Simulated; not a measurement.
# Ge4Rh2Au3: one candidate of a structure search, part 2 of 4

The task: take a trial cell of Ge4Rh2Au3 to zero force and stress.

DFT PBE, scalar-relativistic, plane waves, PAW. Earlier steps stand in the parts before.

## 3. A loose first relaxation

input.yaml reads:

```yaml
crystal:
  lattice:
    - [4.59835723, 0.0, 0.0]
    - [-2.29917862, 3.98229418, 0.0]
    - [0.0, 0.0, 9.33391527]
  atoms:
    - { symbol: Ge, position: [0.0, 0.0, 0.29116817] }
    - { symbol: Ge, position: [0.5, 0.0, 0.27661676] }
    - { symbol: Ge, position: [0.0, 0.5, 0.27661676] }
    - { symbol: Ge, position: [0.5, 0.5, 0.27661676] }
    - { symbol: Rh, position: [0.0, 0.0, 0.55693742] }
    - { symbol: Rh, position: [0.0, 0.0, 0.90056352] }
    - { symbol: Au, position: [0.5, 0.0, 0.81731385] }
    - { symbol: Au, position: [0.0, 0.5, 0.81731385] }
    - { symbol: Au, position: [0.5, 0.5, 0.81731385] }
basis:
  ecutwfc: 420
kpoints:
  mp_grid: { grid: [6, 6, 2] }
hamiltonian:
  xc: pbe
scf:
  occupations: { method: gaussian, width: 0.1 }
  lower_state_search: "off"
output:
  forces: true
  stress: true
  eigenvalues: true
relax:
  adjacent_minimum: "off"
  f_tol: 0.04
  max_steps: 70
  cell: { stress_tol: 0.4 }
```

Command:

```console
dft run input.yaml --threads 1 --pin off --max-ram 2560MiB --backend cpu --events-out ev --progress --plain --runs-dir out
```

The log of the run:

```text
Warning: RAYON_NUM_THREADS=1 ignored (pool sized by the plan → 1); use --threads N
Engine: dft, x86_64-unknown-linux-gnu
Pseudopotentials: kind: paw
Pseudopotential: Ge, paw, valence charge 14, recommended cutoff 420 eV (normal), Ge.paw
Pseudopotential: Rh, paw, valence charge 17, recommended cutoff 420 eV (normal), Rh.paw
Pseudopotential: Au, paw, valence charge 19, recommended cutoff 420 eV (normal), Au.paw
Functional definition: PBE
  parameter kappa = 0.804
  parameter beta = 0.06672455060314922
  exchange = pbe_x(kappa = kappa, mu = beta*pi^2/3)
  correlation = pbe_c(beta = beta)
Crystal: 9 atoms, lattice volume = 170.923 Å³
Basis set: ecut = 420 eV, 3373 PW (Γ), exchange–correlation on 64×64×128 points (8 copies of the dense FFT grid, shifted against one another)
Bands: 89, of which v1, the nominal top of the filled ones, is band 74 counted from 1 (73 counted from 0)
Symmetry: 12 space group operations
Space group: P6mm (ITA 183), of the structure as read, at distance tolerance 5.5e-5 Å
k-points: 14 of 72
Non-local potential: Ge, projectors of the file, l = 0: 2, l = 1: 2, l = 2: 3, l = 3: 1
Non-local potential: Rh, projectors of the file, l = 0: 3, l = 1: 2, l = 2: 2, l = 3: 1
Non-local potential: Au, projectors of the file, l = 0: 3, l = 1: 2, l = 2: 2, l = 3: 1
PAW form: soft (Blöchl's): semilocal exchange-correlation on the pseudo side does not see the compensation charge
PAW one-centre angular grid: Ge, 590 points (default); XC on 64 Gauss nodes
PAW one-centre angular grid: Rh, 590 points (default); XC on 64 Gauss nodes
PAW one-centre angular grid: Au, 590 points (default); XC on 64 Gauss nodes
Initial density: superposition of atomic densities (neutral atoms: chi_scale 0, normalization atom), corrected by the library's trained network
Initial wavefunctions: pseudopotential atomic-orbital guess
Functional: x = pbe(κ = 0.804, μ = 0.2195149727645171), c = pbe(β = 0.06672455060314922)
SCF iter   1: F=—  HF=-69412.535559 eV  |F-HF|=—  |Δ(HF+E_count)|=         —  Δρ=1.67e-2  dr2=2.63e0  ethr=1.77e-3  ⟨swp⟩=5.8  Hψ=4510  notcnv=0  defer=18
preconditioner: auto → LDOS  [metal: Δε(μ)=0.042 eV  Ē_g=16.797 eV  σ=0.100 eV  W_gap=0.24  n_scr=48 (ndim 8)  ℏωp=29.4 eV  f_vac=0.132  D(μ)=7.40/eV (n_scr^D=56)  β→1.0]
SCF iter   2: F=—  HF=-69412.433924 eV  |F-HF|=—  |Δ(HF+E_count)|=   1.02e-1  Δρ=1.02e-2  dr2=2.90e-1  ethr=1.77e-3  ⟨swp⟩=2.0  Hψ=1538  notcnv=0  defer=113
SCF iter   3: F=—  HF=-69412.395486 eV  |F-HF|=—  |Δ(HF+E_count)|=   3.84e-2  Δρ=3.32e-3  dr2=3.53e-2  ethr=1.97e-4  ⟨swp⟩=2.0  Hψ=2042  notcnv=0  defer=113
SCF iter   4: F=—  HF=-69412.389094 eV  |F-HF|=—  |Δ(HF+E_count)|=   6.39e-3  Δρ=6.45e-4  dr2=1.08e-3  ethr=2.40e-5  ⟨swp⟩=2.0  Hψ=1568  notcnv=0  defer=113
SCF iter   5: F=—  HF=-69412.389119 eV  |F-HF|=—  |Δ(HF+E_count)|=   2.50e-5  Δρ=2.23e-4  dr2=1.30e-4  ethr=7.31e-7  ⟨swp⟩=2.0  Hψ=1626  notcnv=0  defer=113
SCF iter   6: F=—  HF=-69412.389115 eV  |F-HF|=—  |Δ(HF+E_count)|=   3.84e-6  Δρ=6.66e-5  dr2=8.14e-6  ethr=8.85e-8  ⟨swp⟩=2.0  Hψ=1572  notcnv=0  defer=113
SCF iter   7: F=—  HF=-69412.389061 eV  |F-HF|=—  |Δ(HF+E_count)|=   5.42e-5  Δρ=2.26e-5  dr2=1.29e-6  ethr=5.53e-9  ⟨swp⟩=2.0  Hψ=1981  notcnv=0  defer=107
SCF iter   8: F=—  HF=-69412.389061 eV  |F-HF|=—  |Δ(HF+E_count)|=   5.61e-8  Δρ=6.52e-6  dr2=1.19e-7  ethr=8.78e-10  ⟨swp⟩=2.0  Hψ=1880  notcnv=0  defer=107
SCF iter   9: F=-69412.389061 eV  HF=-69412.389061 eV  |F-HF|=7.47e-9  |Δ(HF+E_count)|=   4.08e-8  Δρ=2.98e-6  dr2=1.78e-8  ethr=6.80e-11  ⟨swp⟩=10.6  Hψ=5157  notcnv=0
SCF 1 converged in 9 iterations: F = -69412.389061 eV  dr2 = 1.78e-8
relax step   1: F+E_penalty+E_count = -69412.38906111 eV  Δ(F+E_penalty+E_count) = +0.000e0 eV  max|allowed force component| = 3.523e0 eV/Å  Δτ_max = 0.0000 Å  P = +63.363 GPa  Ω = 170.923 Å³  (9 SCF iters, dr2 threshold 1.00e-7 eV, accepted)
[... from here on, the SCF cycles and remarks between the steps are left out ...]
relax step   2: F+E_penalty+E_count = -69420.38484365 eV  Δ(F+E_penalty+E_count) = -7.996e0 eV  max|allowed force component| = 1.175e0 eV/Å  Δτ_max = 0.0352 Å  P = +31.135 GPa  Ω = 187.057 Å³  energy of the carried Pulay correction = -7.628e-3 eV  (12 SCF iters, dr2 threshold 9.00e-7 eV, accepted)
relax step   3: F+E_penalty+E_count = -69424.86756004 eV  Δ(F+E_penalty+E_count) = -4.483e0 eV  max|allowed force component| = 4.215e-1 eV/Å  Δτ_max = 0.0433 Å  P = +13.864 GPa  Ω = 196.389 Å³  energy of the carried Pulay correction = -1.174e-2 eV  (10 SCF iters, dr2 threshold 9.00e-7 eV, accepted)
relax step   4: F+E_penalty+E_count = -69426.83612637 eV  Δ(F+E_penalty+E_count) = -1.969e0 eV  max|allowed force component| = 9.151e-1 eV/Å  Δτ_max = 0.0596 Å  P = +5.622 GPa  Ω = 198.652 Å³  energy of the carried Pulay correction = -1.270e-2 eV  (8 SCF iters, dr2 threshold 9.00e-7 eV, accepted)
relax step   5: F+E_penalty+E_count = -69427.88713524 eV  Δ(F+E_penalty+E_count) = -1.051e0 eV  max|allowed force component| = 1.438e0 eV/Å  Δτ_max = 0.1085 Å  P = +1.235 GPa  Ω = 195.631 Å³  energy of the carried Pulay correction = -1.141e-2 eV  (9 SCF iters, dr2 threshold 9.00e-7 eV, accepted)
relax step   6: F+E_penalty+E_count = -69428.85824159 eV  Δ(F+E_penalty+E_count) = -9.711e-1 eV  max|allowed force component| = 1.706e0 eV/Å  Δτ_max = 0.1909 Å  P = -1.087 GPa  Ω = 188.729 Å³  energy of the carried Pulay correction = -8.379e-3 eV  (9 SCF iters, dr2 threshold 9.00e-7 eV, accepted)
relax step   7: F+E_penalty+E_count = -69429.42896926 eV  Δ(F+E_penalty+E_count) = -5.707e-1 eV  max|allowed force component| = 1.289e0 eV/Å  Δτ_max = 0.1858 Å  P = +0.728 GPa  Ω = 179.274 Å³  energy of the carried Pulay correction = -4.036e-3 eV  (10 SCF iters, dr2 threshold 9.00e-7 eV, accepted)
relax step   8: F+E_penalty+E_count = -69429.64144042 eV  Δ(F+E_penalty+E_count) = -2.125e-1 eV  max|allowed force component| = 2.720e0 eV/Å  Δτ_max = 0.1949 Å  P = +1.664 GPa  Ω = 176.989 Å³  energy of the carried Pulay correction = -2.951e-3 eV  (7 SCF iters, dr2 threshold 9.00e-7 eV, accepted)
relax step   9: F+E_penalty+E_count = -69430.13293320 eV  Δ(F+E_penalty+E_count) = -4.915e-1 eV  max|allowed force component| = 1.364e0 eV/Å  Δτ_max = 0.1954 Å  P = +1.439 GPa  Ω = 176.550 Å³  energy of the carried Pulay correction = -2.741e-3 eV  (8 SCF iters, dr2 threshold 9.00e-7 eV, accepted)
relax step  10: F+E_penalty+E_count = -69430.58319209 eV  Δ(F+E_penalty+E_count) = -4.503e-1 eV  max|allowed force component| = 6.978e-1 eV/Å  Δτ_max = 0.1954 Å  P = +0.472 GPa  Ω = 178.929 Å³  energy of the carried Pulay correction = -3.873e-3 eV  (7 SCF iters, dr2 threshold 9.00e-7 eV, accepted)
relax step  11: F+E_penalty+E_count = -69430.90514684 eV  Δ(F+E_penalty+E_count) = -3.220e-1 eV  max|allowed force component| = 4.458e-1 eV/Å  Δτ_max = 0.1948 Å  P = +1.126 GPa  Ω = 180.221 Å³  energy of the carried Pulay correction = -4.482e-3 eV  (7 SCF iters, dr2 threshold 9.00e-7 eV, accepted)
relax step  12: F+E_penalty+E_count = -69431.08947402 eV  Δ(F+E_penalty+E_count) = -1.843e-1 eV  max|allowed force component| = 5.603e-1 eV/Å  Δτ_max = 0.1945 Å  P = -0.925 GPa  Ω = 186.144 Å³  energy of the carried Pulay correction = -7.215e-3 eV  (7 SCF iters, dr2 threshold 9.00e-7 eV, accepted)
relax step  13: F+E_penalty+E_count = -69431.00387618 eV  Δ(F+E_penalty+E_count) = +8.560e-2 eV  max|allowed force component| = 6.145e-1 eV/Å  Δτ_max = 0.1903 Å  P = -3.268 GPa  Ω = 192.697 Å³  energy of the carried Pulay correction = -1.014e-2 eV  (7 SCF iters, dr2 threshold 9.00e-7 eV, rejected (line search))
relax step  14: F+E_penalty+E_count = -69431.15678336 eV  Δ(F+E_penalty+E_count) = -6.731e-2 eV  max|allowed force component| = 3.820e-1 eV/Å  Δτ_max = 0.0926 Å  P = +0.005 GPa  Ω = 185.201 Å³  energy of the carried Pulay correction = -6.786e-3 eV  (9 SCF iters, accepted)
relax step  15: F+E_penalty+E_count = -69431.20700787 eV  Δ(F+E_penalty+E_count) = -5.022e-2 eV  max|allowed force component| = 2.283e-1 eV/Å  Δτ_max = 0.0998 Å  P = +0.031 GPa  Ω = 185.151 Å³  energy of the carried Pulay correction = -6.763e-3 eV  (7 SCF iters, dr2 threshold 9.00e-7 eV, accepted)
relax step  16: F+E_penalty+E_count = -69431.27319201 eV  Δ(F+E_penalty+E_count) = -6.618e-2 eV  max|allowed force component| = 1.806e-1 eV/Å  Δτ_max = 0.1462 Å  P = +0.201 GPa  Ω = 185.199 Å³  energy of the carried Pulay correction = -6.785e-3 eV  (7 SCF iters, dr2 threshold 9.00e-7 eV, accepted)
relax step  17: F+E_penalty+E_count = -69431.37164148 eV  Δ(F+E_penalty+E_count) = -9.845e-2 eV  max|allowed force component| = 2.449e-1 eV/Å  Δτ_max = 0.2000 Å  P = +0.112 GPa  Ω = 186.141 Å³  energy of the carried Pulay correction = -7.213e-3 eV  (10 SCF iters, dr2 threshold 9.00e-7 eV, accepted)
relax step  18: F+E_penalty+E_count = -69431.49543425 eV  Δ(F+E_penalty+E_count) = -1.238e-1 eV  max|allowed force component| = 3.831e-1 eV/Å  Δτ_max = 0.1950 Å  P = -0.706 GPa  Ω = 187.486 Å³  energy of the carried Pulay correction = -7.821e-3 eV  (9 SCF iters, dr2 threshold 9.00e-7 eV, accepted)
relax step  19: F+E_penalty+E_count = -69431.64724290 eV  Δ(F+E_penalty+E_count) = -1.518e-1 eV  max|allowed force component| = 4.173e-1 eV/Å  Δτ_max = 0.1924 Å  P = -0.664 GPa  Ω = 187.516 Å³  energy of the carried Pulay correction = -7.835e-3 eV  (9 SCF iters, dr2 threshold 9.00e-7 eV, accepted)
relax step  20: F+E_penalty+E_count = -69431.76619114 eV  Δ(F+E_penalty+E_count) = -1.189e-1 eV  max|allowed force component| = 2.346e-1 eV/Å  Δτ_max = 0.1948 Å  P = +0.206 GPa  Ω = 186.691 Å³  energy of the carried Pulay correction = -7.463e-3 eV  (9 SCF iters, dr2 threshold 9.00e-7 eV, accepted)
relax step  21: F+E_penalty+E_count = -69431.80212048 eV  Δ(F+E_penalty+E_count) = -3.593e-2 eV  max|allowed force component| = 1.876e-1 eV/Å  Δτ_max = 0.1543 Å  P = -0.002 GPa  Ω = 185.463 Å³  energy of the carried Pulay correction = -6.905e-3 eV  (9 SCF iters, dr2 threshold 9.00e-7 eV, accepted)
relax step  22: F+E_penalty+E_count = -69431.80486817 eV  Δ(F+E_penalty+E_count) = -2.748e-3 eV  max|allowed force component| = 4.157e-2 eV/Å  Δτ_max = 0.0150 Å  P = -0.045 GPa  Ω = 185.664 Å³  energy of the carried Pulay correction = -6.997e-3 eV  (6 SCF iters, dr2 threshold 9.00e-7 eV, accepted)
relax step  23: F+E_penalty+E_count = -69431.80501671 eV  Δ(F+E_penalty+E_count) = -1.485e-4 eV  max|allowed force component| = 3.462e-2 eV/Å  Δτ_max = 0.0088 Å  P = +0.188 GPa  Ω = 185.440 Å³  energy of the carried Pulay correction = -6.895e-3 eV  (7 SCF iters, dr2 threshold 1.08e-7 eV, accepted)
relax step  24: F+E_penalty+E_count = -69432.06502522 eV  Δ(F+E_penalty+E_count) = -2.600e-1 eV  max|allowed force component| = 3.250e-2 eV/Å  Δτ_max = 0.0000 Å  P = +2.616 GPa  Ω = 185.440 Å³  stress off target by 3.86e0 GPa  SCF on the basis re-selected at this cell (its energy is not comparable with the rows above)  (9 SCF iters)
relax step  25: F+E_penalty+E_count = -69432.13246019 eV  Δ(F+E_penalty+E_count) = -6.743e-2 eV  max|allowed force component| = 9.737e-2 eV/Å  Δτ_max = 0.0375 Å  P = +0.258 GPa  Ω = 190.575 Å³  energy of the carried Pulay correction = -1.706e-3 eV  (8 SCF iters, dr2 threshold 9.00e-7 eV, accepted)
relax step  26: F+E_penalty+E_count = -69432.13780966 eV  Δ(F+E_penalty+E_count) = -5.349e-3 eV  max|allowed force component| = 1.171e-1 eV/Å  Δτ_max = 0.0667 Å  P = +0.129 GPa  Ω = 190.443 Å³  energy of the carried Pulay correction = -1.634e-3 eV  (8 SCF iters, dr2 threshold 9.00e-7 eV, accepted)
relax step  27: F+E_penalty+E_count = -69432.13555307 eV  Δ(F+E_penalty+E_count) = +2.257e-3 eV  max|allowed force component| = 9.419e-2 eV/Å  Δτ_max = 0.0259 Å  P = -0.467 GPa  Ω = 191.203 Å³  energy of the carried Pulay correction = -1.935e-3 eV  (7 SCF iters, dr2 threshold 9.00e-7 eV, rejected (line search))
relax step  28: F+E_penalty+E_count = -69432.14071633 eV  Δ(F+E_penalty+E_count) = -2.907e-3 eV  max|allowed force component| = 2.139e-2 eV/Å  Δτ_max = 0.0126 Å  P = -0.006 GPa  Ω = 190.760 Å³  energy of the carried Pulay correction = -1.760e-3 eV  (9 SCF iters, accepted)
relax step  29: F+E_penalty+E_count = -69432.14216122 eV  Δ(F+E_penalty+E_count) = -1.445e-3 eV  max|allowed force component| = 2.152e-2 eV/Å  Δτ_max = 0.0000 Å  P = -0.021 GPa  Ω = 190.760 Å³  stress off target by 5.00e-2 GPa  SCF on the basis re-selected at this cell (its energy is not comparable with the rows above)  (7 SCF iters)
basis re-selected at this cell: Δ(F+E_penalty+E_count) = -1.445e-3 eV, ΔP = -0.016 GPa vs the last step (what re-selecting the basis moved, of the pressure what is left beyond the Pulay correction that the steps carried, after the strain that the cell walked since its last selection, with what the two solves' SCF thresholds leave and, on support functions, any second-order correction that the steps lacked; it is no measure of the basis error at this ecutwfc). This SCF's stress stands 5.00e-2 GPa from its target on what of the cell is left free (relax.cell.stress_tol is 4.00e-1 GPa) and its largest allowed force component is 2.15e-2 eV/Å (relax.f_tol is 4.00e-2 eV/Å): within both
SCF converged after 7 iterations
Free energy (F): -69432.142161 eV
Harris-Foulkes:  -69432.142161 eV  (|F-HF|=1.12e-9)
Internal energy: -69432.100880 eV  (E = F + TS)
E sigma→0 (E₀):  -69432.121520 eV
Entropy (-TS):   -0.041282 eV (-4.587 meV/atom)
Fermi energy:    12.232121 eV
--- Per-component energies (eV) ---
  E_band       = -1978.275040
  E_kinetic    = 3401.727045
  E_local      = -23399.975179  (includes V_loc(G=0)·N_el)
  E_nonlocal   = 2596.581336
  E_hartree    = 9959.263325
  E_xc         = -1427.326326
  E_vxc        = -1636.759434  (∫ρ·V_xc dr)
  E_paw        = -44362.390869  (= ΣΔE_a)
  E_vpaw       = -2858.383723  (= ΣTr[D̂ρ^β])
  E_aug_tail   = 0.007366  (compensation charges beyond the density's cutoff)
  E_ewald      = -16199.987577
  E_smearing   = -0.041282  (= −TS)
  E_closure    = -0.000000  (closes the sum)
  Σ components = -69432.142161   (vs F -69432.142161, Δ=0.00e0)
--- Forces (eV/Å), atoms counted from 1 ---
  atom   1  Ge     0.00000000    -0.00000000    -0.01042115
  atom   2  Ge     0.00000000    -0.00000000     0.01119912
  atom   3  Ge    -0.00000000     0.00000000     0.01119912
  atom   4  Ge     0.00000000    -0.00000000     0.01119912
  atom   5  Rh     0.00000000    -0.00000000    -0.02152207
  atom   6  Rh     0.00000000    -0.00000000    -0.01494901
  atom   7  Au     0.00000000    -0.00000000     0.00442366
  atom   8  Au    -0.00000000     0.00000000     0.00442366
  atom   9  Au     0.00000000    -0.00000000     0.00442366
  max |Σ_I F_I| component: 2.39e-5 eV/Å
--- Stress (GPa, compression-positive) ---
       -0.049961      -0.000000      -0.000000
        0.000000      -0.049961       0.000000
       -0.000000       0.000000       0.035521
  P = ⅓ Tr σ = -0.0215 GPa (-0.215 kbar)
--- Band table (eV; the first three rows and the last of 14) ---
  k-point 0: bands = ["-93.2270", "-93.2153", "-93.2153", "-65.8737", "-65.7183", "-44.8114", "-44.7168", "-44.7168", "-44.6765", "-44.6516", "-44.6516", "-44.5921", "-44.5579", "-44.5579", "-34.0546", "-33.7691", "-33.7197", "-33.7197", "-33.5648", "-33.5648", "-12.6374", "-12.5871", "-12.5871", "-12.5753", "-12.5471", "-12.5471", "-12.5236", "-12.5236", "-12.5197", "-12.4815", "-12.4815", "-12.4761", "-12.4761", "-12.4719", "-12.4541", "-12.4381", "-12.4381", "-12.4309", "-12.4309", "-12.3656", "0.7770", "3.4436", "4.8844", "5.3250", "5.3250", "6.1610", "6.1610", "6.2097", "6.4710", "7.0296", "7.0296", "7.3994", "8.1147", "8.4911", "8.4911", "8.8076", "8.8076", "9.1082", "9.2134", "9.2134", "9.3081", "9.3855", "9.3855", "9.4834", "9.8115", "9.8115", "10.9183", "10.9183", "10.9386", "11.4139", "11.4139", "11.8996", "11.8996", "12.0254", "13.0592", "13.3085", "13.3085", "13.4671", "14.1130", "14.1130", "15.9513", "15.9513", "16.2018", "16.2372", "16.2372", "17.4572", "18.5138", "18.5538", "19.3417"]
[... 3 lines left out ...]
--- Relaxed structure (27 steps of the walk, 25 accepted, 2 SCFs on fresh bases) ---
  F+E_penalty+E_count = -69432.14216122 eV   max|allowed force component| = 2.152e-2 eV/Å   (the final SCF, on the basis selected at the relaxed cell)
  cell:  # Å, volume = 190.7598 Å³
    - [5.5251178423253, 3.468552188467697e-9, -4.631093055039185e-18]
    - [-2.7625589241665045, 4.784892408622098, 1.073590358956155e-17]
    - [-9.400363664901698e-18, 1.973608573733534e-17, 7.215612290307372]
  atoms:
    - { symbol: Ge, position: [-1.6310177688695808e-17, 1.1823191917290148e-26, 0.07404380041178363] }
    - { symbol: Ge, position: [0.4999999999999999, -4.436174746468514e-26, 0.44980303137695143] }
    - { symbol: Ge, position: [5.5348796497716243e-17, 0.4999999999999999, 0.44980303137695143] }
    - { symbol: Ge, position: [0.49999999999999994, 0.4999999999999999, 0.44980303137695143] }
    - { symbol: Rh, position: [-1.2374282648876062e-17, 8.970074953137927e-27, 0.3922084777086017] }
    - { symbol: Rh, position: [-1.0760751059805543e-17, 7.800431120078326e-27, 0.7573142351209436] }
    - { symbol: Au, position: [0.4999999999999999, -5.189610442959857e-27, 0.8191617775426056] }
    - { symbol: Au, position: [5.52154778301399e-17, 0.4999999999999999, 0.8191617775426056] }
    - { symbol: Au, position: [0.49999999999999994, 0.4999999999999999, 0.8191617775426056] }
```

Run time: 7.9 min. Hardware: 1 thread of Intel Xeon at 2.60GHz (Ice Lake), shared host; peak memory 0.62 GiB.

Step by step:

| step | E - E(step 1) (eV/cell) | largest force component (eV/Å) | pressure (GPa) | volume (Å³) |
| --- | --- | --- | --- | --- |
| 1 | 0.0000 | 3.5227 | 63.36 | 170.92 |
| 2 | -7.9958 | 1.1755 | 31.13 | 187.06 |
| 3 | -12.4785 | 0.4215 | 13.86 | 196.39 |
| 4 | -14.4471 | 0.9151 | 5.62 | 198.65 |
| 5 | -15.4981 | 1.4376 | 1.24 | 195.63 |
| 6 | -16.4692 | 1.7057 | -1.09 | 188.73 |
| 7 | -17.0399 | 1.2886 | 0.73 | 179.27 |
| 8 | -17.2524 | 2.7200 | 1.66 | 176.99 |
| 9 | -17.7439 | 1.3637 | 1.44 | 176.55 |
| 10 | -18.1941 | 0.6978 | 0.47 | 178.93 |
| 11 | -18.5161 | 0.4458 | 1.13 | 180.22 |
| 12 | -18.7004 | 0.5603 | -0.92 | 186.14 |
| 13 | -18.6148 | 0.6145 | -3.27 | 192.70 |
| 14 | -18.7677 | 0.3820 | 0.01 | 185.20 |
| 15 | -18.8179 | 0.2283 | 0.03 | 185.15 |
| 16 | -18.8841 | 0.1806 | 0.20 | 185.20 |
| 17 | -18.9826 | 0.2449 | 0.11 | 186.14 |
| 18 | -19.1064 | 0.3831 | -0.71 | 187.49 |
| 19 | -19.2582 | 0.4173 | -0.66 | 187.52 |
| 20 | -19.3771 | 0.2346 | 0.21 | 186.69 |
| 21 | -19.4131 | 0.1876 | 0.00 | 185.46 |
| 22 | -19.4158 | 0.0416 | -0.05 | 185.66 |
| 23 | -19.4160 | 0.0346 | 0.19 | 185.44 |
| 24 | -19.6760 | 0.0325 | 2.62 | 185.44 |
| 25 | -19.7434 | 0.0974 | 0.26 | 190.58 |
| 26 | -19.7487 | 0.1171 | 0.13 | 190.44 |
| 27 | -19.7465 | 0.0942 | -0.47 | 191.20 |
| 28 | -19.7517 | 0.0214 | -0.01 | 190.76 |
| 29 | -19.7531 | 0.0215 | -0.02 | 190.76 |

Step 1 is the start. Steps 24, 29 each repeat the geometry before them on a plane-wave basis chosen anew, so the energy can jump there without any move. Steps 13, 27 were tried and not accepted.

|  | before | after | change |
| --- | --- | --- | --- |
| a (Å) | 4.598 | 5.525 | +20.2 % |
| b (Å) | 4.598 | 5.525 | +20.2 % |
| c (Å) | 9.334 | 7.216 | -22.7 % |
| volume (Å³/atom) | 18.99 | 21.20 | +11.6 % |
| shortest distance (Å) | 2.299 | 2.285 | -0.6 % |
| space group (0.01 Å) | P6mm | P6mm | same |

Forces and stress were held to the start's 12 operations: a distortion of lower symmetry was not tested.

## 4. Another rough relaxation

The end of the coarse run is made exact in the group found at a tolerance of 0.06 Å and reduced to its primitive cell.

input.yaml reads:

```yaml
crystal:
  lattice:
    - [5.5251178423, 0.0, 0.0]
    - [-2.7625589212, 4.7848924104, 0.0]
    - [0.0, 0.0, 7.2156122903]
  atoms:
    - { symbol: Ge, position: [0.0, 0.0, 0.0740438004] }
    - { symbol: Ge, position: [0.5, 0.0, 0.4498030314] }
    - { symbol: Ge, position: [0.0, 0.5, 0.4498030314] }
    - { symbol: Ge, position: [0.5, 0.5, 0.4498030314] }
    - { symbol: Rh, position: [0.0, 0.0, 0.3922084777] }
    - { symbol: Rh, position: [0.0, 0.0, 0.7573142351] }
    - { symbol: Au, position: [0.5, 0.0, 0.8191617775] }
    - { symbol: Au, position: [0.0, 0.5, 0.8191617775] }
    - { symbol: Au, position: [0.5, 0.5, 0.8191617775] }
basis:
  ecutwfc: 420
kpoints:
  mp_grid: { grid: [6, 6, 4] }
hamiltonian:
  xc: pbe
scf:
  occupations: { method: gaussian, width: 0.1 }
  lower_state_search: "off"
output:
  forces: true
  stress: true
  eigenvalues: true
relax:
  adjacent_minimum: "off"
  f_tol: 0.04
  max_steps: 70
  cell: { stress_tol: 0.4 }
```

Command:

```console
dft run input.yaml --threads 1 --pin off --max-ram 2560MiB --backend cpu --events-out ev --progress --plain --runs-dir out
```

The log of the run, shortened:

```text
[...]
relax step   3: F+E_penalty+E_count = -69432.07409873 eV  Δ(F+E_penalty+E_count) = -2.855e-4 eV  max|allowed force component| = 2.729e-2 eV/Å  Δτ_max = 0.0000 Å  P = -0.027 GPa  Ω = 191.628 Å³  stress off target by 7.03e-2 GPa  SCF on the basis re-selected at this cell (its energy is not [...]
SCF converged after 5 iterations
Free energy (F): -69432.074099 eV
[...]
E sigma→0 (E₀):  -69432.051438 eV
[...]
    - { symbol: Rh, position: [-7.378004892695116e-19, -1.8612047845538289e-19, 0.385538349698164] }
    - { symbol: Rh, position: [8.427525327159988e-21, 2.1259609730522802e-21, 0.7573904246302164] }
    - { symbol: Au, position: [0.5000000000000001, 1.3362808717405666e-20, 0.8196406696954115] }
    - { symbol: Au, position: [-5.614387897697132e-17, 0.5000000000000001, 0.8196406696954115] }
    - { symbol: Au, position: [0.5000000000000001, 0.5000000000000001, 0.8196406696954115] }
```

Run time: 74 s. Hardware: 1 thread of Intel Xeon at 2.60GHz (Ice Lake), shared host; peak memory 0.68 GiB.

(Continued in part 3 of 4.)
